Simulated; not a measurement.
# KPd: the cost of one run

Computed with an electronic-structure code (DFT r2SCAN, scalar-relativistic, plane waves, PAW, unless a step's input says otherwise).

1 further run of the same task is left out (set aside as unsound or not needed). Runs told in other sessions of the task aren't counted.

## 1. The system as given

It takes space group Pm-3m (No. 221, cubic). The conventional cell has a = 2.980 Å, b = 2.980 Å, c = 2.980 Å, α = 90.00°, β = 90.00°, γ = 90.00°. Cu (site symmetry m-3m) has 8 Pd at 2.58 Å in its first shell of neighbours. Pd (site symmetry m-3m) is surrounded by 8 Cu at 2.58 Å.

Coordinates:

```cif
data_structure
_symmetry_space_group_name_H-M 'Pm-3m'
_symmetry_Int_Tables_number 221
_cell_length_a 2.9798
_cell_length_b 2.9798
_cell_length_c 2.9798
_cell_angle_alpha 90.000
_cell_angle_beta 90.000
_cell_angle_gamma 90.000
_cell_volume 26.46
loop_
_atom_site_label
_atom_site_type_symbol
_atom_site_symmetry_multiplicity
_atom_site_Wyckoff_symbol
_atom_site_fract_x
_atom_site_fract_y
_atom_site_fract_z
_atom_site_occupancy
Cu1 Cu 1 a 0.00000 0.00000 0.00000 1
Pd1 Pd 1 b 0.50000 0.50000 0.50000 1
```

This cell was relaxed beforehand with the same method: volume 13.23 Å³/atom, gap on the mesh none (metal).

## 2. Cu → K: the starting cell

The start of KPd: fractional positions of relaxed CuPd, cell scaled by 1.173, a guess from tabulated radii.

## 3. Probe: one point at the start (KPd)

File input.yaml:

```yaml
crystal:
  lattice:
    - [3.4963687622, 0.0, 0.0]
    - [0.0, 3.4963687622, 0.0]
    - [0.0, 0.0, 3.4963687622]
  atoms:
    - { symbol: K, position: [0.0, 0.0, 0.0] }
    - { symbol: Pd, position: [0.5, 0.5, 0.5] }
basis:
  ecutwfc: 500
kpoints:
  mp_grid: { grid: [6, 6, 6] }
hamiltonian:
  xc: r2scan
scf:
  occupations: { method: gaussian, width: 0.1 }
output:
  forces: true
  stress: true
  eigenvalues: true
```

Launch:

```
$ dft run input.yaml --threads 1 --pin off --max-ram 2560MiB --backend cpu --events-out ev --progress --plain --runs-dir out
```

Q: Estimate wall time and peak memory on 1 thread of Arm Neoverse V1, shared host.

About 3.3 s, with a peak of 0.36 GiB.
